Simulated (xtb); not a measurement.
# C2H7GaZn (SMILES C[CH]([ZnH])[GaH2]) at GFN-FF

Aim: the energy change on altering one bond length of C2H7GaZn at GFN-FF, from 2 runs. 

The calculation is run with xtb 6.7.1.

14 further runs of the same task are left out: 14 set aside as unsound or not needed.

## 1. The system as given

The species is C2H7GaZn (11 atoms), meant as a singlet with charge 0. SMILES: `C[CH]([ZnH])[GaH2]`. The shape comes from GFN2-xTB, which is rough for such elements, and wasn't checked as a minimum.

Bond lengths: C1–C2 1.547 Å, C2–Zn3 2.024 Å, C2–Ga4 2.034 Å, C1–H5 1.102 Å, C1–H6 1.093 Å, C1–H7 1.090 Å, C2–H8 1.100 Å, Zn3–H9 1.547 Å, Ga4–H10 1.599 Å, Ga4–H11 1.595 Å. Some angles: C1–C2–Zn3 114.1°, C1–C2–Ga4 104.6°, Zn3–C2–Ga4 114.7°, C1–C2–H8 107.7°, Zn3–C2–H8 108.8°, Ga4–C2–H8 106.6°, C2–C1–H5 110.3°, C2–C1–H6 111.5°, C2–C1–H7 112.1°, C2–Zn3–H9 171.9°.

## 2. Energy and gradient at GFN-FF

.CHRG reads:

```
0
```

.UHF reads:

```
0
```

struc.xyz reads:

```xyz
11
C2H7GaZn
C     -1.27294     0.44052     0.19803
C      0.27105     0.48369     0.11690
Zn     1.20229    -0.00672     1.84585
Ga     0.73333    -0.70943    -1.46405
H     -1.71040     0.49764    -0.81189
H     -1.62479    -0.49310     0.64427
H     -1.67669     1.26875     0.78060
H      0.56305     1.50626    -0.16480
H      1.80911    -0.57208     3.15157
H      2.13160    -1.42040    -1.77447
H     -0.42560    -0.99513    -2.52201
```

Run with:

```sh
xtb --grad --gfnff -P 1 -- struc.xyz | tee run.log
```

What it wrote, cut to the lines that bear on the results:

```text
* xtb version 6.7.1
[...]
         ::                     SUMMARY                     ::
         :::::::::::::::::::::::::::::::::::::::::::::::::::::
         :: total energy              -1.140548529673 Eh    ::
         :: gradient norm              0.038112932567 Eh/a0 ::
         ::.................................................::
         :: bond energy               -1.177480815234 Eh    ::
         :: angle energy               0.000709922877 Eh    ::
         :: torsion energy             0.000779318802 Eh    ::
         :: repulsion energy           0.043047073657 Eh    ::
         :: electrostat energy        -0.002192379334 Eh    ::
         :: dispersion energy         -0.005242261027 Eh    ::
         :: HB energy                  0.000000000000 Eh    ::
         :: XB energy                  0.000000000000 Eh    ::
         :: bonded atm energy         -0.000169389413 Eh    ::
         :: external energy            0.000000000000 Eh    ::
         :: add. restraining           0.000000000000 Eh    ::
         :: total charge              -0.000000000000 e     ::
[...]
molecular dipole:
                 x           y           z       tot (Debye)
 q only:       -0.023       0.010      -0.001       0.064
           -------------------------------------------------
          | TOTAL ENERGY               -1.140548529673 Eh   |
          | GRADIENT NORM               0.038112932567 Eh/α |
           -------------------------------------------------
########################################################################
[WARNING] Runtime exception occurred
-1- gfnff_setup: Could not read topology file.
########################################################################
[...]
```

Standard error:

```text
normal termination of xtb
```

Wall time 0.031 s (1 thread of AMD EPYC 9R14 (Zen 4), shared host).

## 3. The distorted shape

coord reads:

```
$coord
     -2.488257190352      0.542676430661      0.454053944594  c
      0.429461048809      0.624255907461      0.300740464104  c
      2.189249605105     -0.302484681317      3.567982447275  zn
      1.303043641701     -1.630414126352     -2.686822052624  ga
     -3.314936780831      0.650617586900     -1.454418263188  h
     -3.153157327302     -1.221609673812      1.297325330447  h
     -3.251234113170      2.107804298860      1.554951693018  h
      1.064010294471      2.846418872479     -0.311426865338  h
      3.335973212050     -1.370860243135      6.035435642722  h
      3.945390989981     -2.973952709178     -3.273430836230  h
     -0.887016655912     -2.170308880158     -4.686076703433  h
$end
```

Run with:

```sh
xtb coord --gfnff --grad -c 0 --parallel 1 > run.log
```

What it wrote, cut to the lines that bear on the results:

```text
* xtb version 6.7.1
[...]
         ::                     SUMMARY                     ::
         :::::::::::::::::::::::::::::::::::::::::::::::::::::
         :: total energy              -1.126123787108 Eh    ::
         :: gradient norm              0.121594604303 Eh/a0 ::
         ::.................................................::
         :: bond energy               -1.157224022755 Eh    ::
         :: angle energy               0.000685211395 Eh    ::
         :: torsion energy             0.000738094192 Eh    ::
         :: repulsion energy           0.037244279236 Eh    ::
         :: electrostat energy        -0.002141476208 Eh    ::
         :: dispersion energy         -0.005257983091 Eh    ::
         :: HB energy                  0.000000000000 Eh    ::
         :: XB energy                  0.000000000000 Eh    ::
         :: bonded atm energy         -0.000167889877 Eh    ::
         :: external energy            0.000000000000 Eh    ::
         :: add. restraining           0.000000000000 Eh    ::
         :: total charge              -0.000000000000 e     ::
[...]
molecular dipole:
                 x           y           z       tot (Debye)
 q only:       -0.026       0.001       0.000       0.066
           -------------------------------------------------
          | TOTAL ENERGY               -1.126123787108 Eh   |
          | GRADIENT NORM               0.121594604303 Eh/α |
           -------------------------------------------------
########################################################################
[WARNING] Runtime exception occurred
-1- gfnff_setup: Could not read topology file.
########################################################################
[...]
```

Standard error:

```text
normal termination of xtb
```

Run time: 0.026 s. Hardware: 1 thread of AMD EPYC 9R14 (Zen 4), shared host.

## 4. What came out

At GFN-FF:

| quantity | value |
| --- | --- |
| first shape: steric energy (arbitrary zero) | -1.14055 Eh |
| first shape: dipole moment (from atomic charges) | 0.06 D |
| first shape: dispersion energy | -13.76 kJ/mol |
| first shape: largest force on an atom | 1.438 eV/Å |
| distorted shape: steric energy (arbitrary zero) | -1.12612 Eh |
| distorted shape: dipole moment (from atomic charges) | 0.07 D |
| distorted shape: dispersion energy | -13.80 kJ/mol |
| distorted shape: largest force on an atom | 4.407 eV/Å |
| energy change with the C2–H8 bond stretched from 1.100 to 1.265 Å | 0.393 eV |

**Reading.** With the C2–H8 bond stretched from 1.100 to 1.265 Å the energy rises by 0.39 eV (37.9 kJ/mol). The first shape isn't relaxed at this level, so the change isn't measured from a minimum. The largest force (first shape) is 1.44 eV/Å: the shape isn't a stationary point for this species at this level.
